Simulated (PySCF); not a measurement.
**CH8OSi2 (SMILES C[SiH](O)[SiH3]) at 4 levels**

We compute a comparison of 4 runs (HF/STO-3G, B3LYP/6-31G*, TPSS/def2-TZVP, MP2/6-311G**) of CH8OSi2. The job is set up through a Python script.

The results are computed with PySCF 2.14.0.

## 1. The structure to begin with

CH8OSi2 has 12 atoms, charge 0, and is taken as a singlet. SMILES: `C[SiH](O)[SiH3]`. Geometry: relaxed at PBE0-D4/def2-TZVP. This is one conformer, not always the lowest.

Bond lengths: C1–Si2 1.869 Å, Si2–O3 1.657 Å, Si2–Si4 2.342 Å, C1–H5 1.092 Å, C1–H6 1.094 Å, C1–H7 1.094 Å, Si2–H8 1.496 Å, O3–H9 0.958 Å, Si4–H10 1.489 Å, Si4–H11 1.490 Å, Si4–H12 1.488 Å. Some angles: C1–Si2–O3 112.1°, C1–Si2–Si4 111.5°, O3–Si2–Si4 105.7°, C1–Si2–H8 107.9°, O3–Si2–H8 110.0°, Si4–Si2–H8 109.6°, Si2–C1–H5 111.1°, Si2–C1–H6 111.1°, Si2–C1–H7 110.3°, Si2–O3–H9 117.6°.

## 2. Energy and gradient at HF/STO-3G (run 1)

run.py

```python
from pyscf import gto, scf

mol = gto.M(
    atom='''
C     -1.128100     1.273300     0.206700
Si    -0.101800    -0.237000     0.605100
O      1.133000     0.107400     1.654700
Si     0.919400    -1.111300    -1.312200
H     -0.515600     2.058900    -0.241400
H     -1.599400     1.678100     1.106800
H     -1.923600     1.016000    -0.498500
H     -1.009400    -1.264200     1.203900
H      0.899900     0.335500     2.555700
H      1.816700    -0.103700    -1.942100
H     -0.129000    -1.479500    -2.305500
H      1.715000    -2.328700    -0.999300
''',
    spin=0,
    verbose=4,
    max_memory=1860,
    basis='sto-3g',
)

myscf = scf.RHF(mol)
myscf.conv_tol = 1e-10
myscf.kernel()
if not myscf.converged:
    myscf = myscf.newton().run(myscf.mo_coeff, myscf.mo_occ)

etot = myscf.e_tot
print(f'total energy: {etot:.8f} hartree')
grad = myscf.nuc_grad_method().kernel()
myscf.analyze()
```

Command:

```console
$ OMP_NUM_THREADS=1 python run.py
```

The program printed:

```text
PySCF version 2.14.0

[... 79 lines left out ...]
Nuclear Repulsion Energy =             223.379342642051995
[... 9 lines left out ...]
MO #4   energy= -10.98983287065    occ= 2
[... 7 lines left out ...]
MO #12  energy= -3.95995199377604  occ= 2
[... 7 lines left out ...]
MO #20  energy= -0.441540644175164 occ= 2
[... 7 lines left out ...]
MO #28  energy= 0.493434884199752  occ= 0
[... 7 lines left out ...]
MO #36  energy= 0.77794574442708   occ= 0
[... 51 lines left out ...]
Dipole moment(X, Y, Z, Debye): -1.16367,  0.21374,  0.58242
```

Wall time 1.8 s (1 thread of Arm Neoverse V2, shared host); peak memory 0.12 GiB.

## 3. Energy and forces at B3LYP/6-31G(d) (Cartesian functions) (run 2)

job.py

```python
from pyscf import gto, dft

molecule = gto.M(
    atom='''
C     -2.131800     2.406188     0.390606
Si    -0.192374    -0.447865     1.143473
O      2.141060     0.202957     3.126930
Si     1.737414    -2.100053    -2.479699
H     -0.974343     3.890757    -0.456180
H     -3.022428     3.171149     2.091549
H     -3.635077     1.919962    -0.942028
H     -1.907490    -2.388992     2.275041
H      1.700565     0.634003     4.829573
H      3.433065    -0.195965    -3.670037
H     -0.243775    -2.795850    -4.356764
H      3.240880    -4.400605    -1.888403
''',
    max_memory=1860,
    basis='6-31g*',
    cart=True,
    verbose=4,
    unit='bohr',
    charge=0,
    spin=0,
)

ks = dft.RKS(molecule)
ks.xc = 'b3lyp'
ks.grids.level = 5
ks.conv_tol = 1e-10
ks.kernel()
if not ks.converged:
    ks = ks.newton().run(ks.mo_coeff, ks.mo_occ)

e_final = ks.e_tot
print('Final energy', e_final)
grad = ks.nuc_grad_method().kernel()
dip = ks.dip_moment()
pop, q = ks.mulliken_pop()
```

Command:

```console
$ OMP_NUM_THREADS=1 python job.py
```

The program printed:

```text
PySCF version 2.14.0

[... 81 lines left out ...]
converged SCF energy = -697.169501832945
Final energy -697.1695018329455
[... 12 lines left out ...]
Dipole moment(X, Y, Z, Debye): -1.31959,  0.98291,  1.23118
[... 97 lines left out ...]
charge of   11H =     -0.05465
```

It took 36 s on 1 thread of Arm Neoverse V2, shared host; peak memory 0.83 GiB.

Run 3 isn't shown in full; the table further down has it.

## 4. Energy and gradient at MP2/6-311G(d,p) (run 4)

input.xyz

```xyz
12

C     -1.128100     1.273300     0.206700
Si    -0.101800    -0.237000     0.605100
O      1.133000     0.107400     1.654700
Si     0.919400    -1.111300    -1.312200
H     -0.515600     2.058900    -0.241400
H     -1.599400     1.678100     1.106800
H     -1.923600     1.016000    -0.498500
H     -1.009400    -1.264200     1.203900
H      0.899900     0.335500     2.555700
H      1.816700    -0.103700    -1.942100
H     -0.129000    -1.479500    -2.305500
H      1.715000    -2.328700    -0.999300
```

job.py

```python
# C[SiH](O)[SiH3]
from pyscf import gto, scf, mp

mol = gto.Mole()
mol.atom = 'input.xyz'
mol.basis = '6-311g**'
mol.max_memory = 1860
mol.verbose = 4
mol.spin = 0
mol.build()

mf = scf.RHF(mol)
mf.conv_tol = 1e-10
mf.kernel()
if not mf.converged:
    mf = mf.newton().run(mf.mo_coeff, mf.mo_occ)

pt = mp.MP2(mf, frozen=12).run()
energy = pt.e_tot
print(f'total energy: {energy:.8f} hartree')
grad = pt.nuc_grad_method().kernel()
mf.analyze()
```

Command:

```console
$ OMP_NUM_THREADS=1 python job.py
```

The program printed:

```text
PySCF version 2.14.0

[... 105 lines left out ...]
MO #11  energy= -4.21885983621666  occ= 2
[... 24 lines left out ...]
MO #36  energy= 0.250437985865943  occ= 0
[... 24 lines left out ...]
MO #61  energy= 1.00138393877191   occ= 0
[... 24 lines left out ...]
MO #86  energy= 1.79946507875196   occ= 0
[... 24 lines left out ...]
MO #111 energy= 2.92905494718586   occ= 0
[... 24 lines left out ...]
MO #136 energy= 143.920862702912   occ= 0
[... 151 lines left out ...]
Dipole moment(X, Y, Z, Debye): -1.46293,  0.88127,  1.17849
```

Wall time 39 s (1 thread of Arm Neoverse V2, shared host); peak memory 1.9 GiB.

## 5. All runs side by side

| run | level | Cartesian functions | integration grid | energy (Eh) | dipole moment (D) of the reference | HOMO energy (eV) | LUMO energy (eV) | wall time |
| --- | --- | --- | --- | --- | --- | --- | --- | --- |
| 1 | HF/STO-3G | no | – | -687.142966 | 1.32 | -8.32 | 10.94 | 1.8 s |
| 2 | B3LYP/6-31G* (Cartesian functions) | yes | 5 | -697.169502 | 2.06 | -7.48 | 0.22 | 36 s |
| 3 | TPSS/def2-TZVP | no | 5 | -697.310549 | 1.87 | -6.81 | -0.68 | 4 min |
| 4 | MP2/6-311G** | no | – | -695.906814 | 2.08 | -10.61 | 3.10 | 39 s |

## 6. What came out

```
                                           quantity          value
                                run 4: total energy  -695.90681 Eh
        run 4: dipole moment (Hartree–Fock density)         2.08 D
         run 4: HOMO energy (Hartree–Fock orbitals)      -10.61 eV
         run 4: LUMO energy (Hartree–Fock orbitals)        3.10 eV
       run 4: HOMO–LUMO gap (Hartree–Fock orbitals)       13.71 eV
run 4: correlation energy (12 core orbitals frozen)     -563.0 mEh
                    run 4: largest force on an atom     0.480 eV/Å
```

Over runs 1, 2, 3 the dipole moment (its size) runs from 1.32 D (HF/STO-3G) to 2.06 D (B3LYP/6-31G*). The two ends differ in method and basis. Over runs 1, 2, 3 the HOMO–LUMO gap runs from 6.13 eV (TPSS/def2-TZVP) to 19.26 eV (HF/STO-3G). Totals of different functionals can't be ranked against each other. In run 1 the basis is minimal, so the values are rough. All runs together took 5.3 min, the longest 4 min.
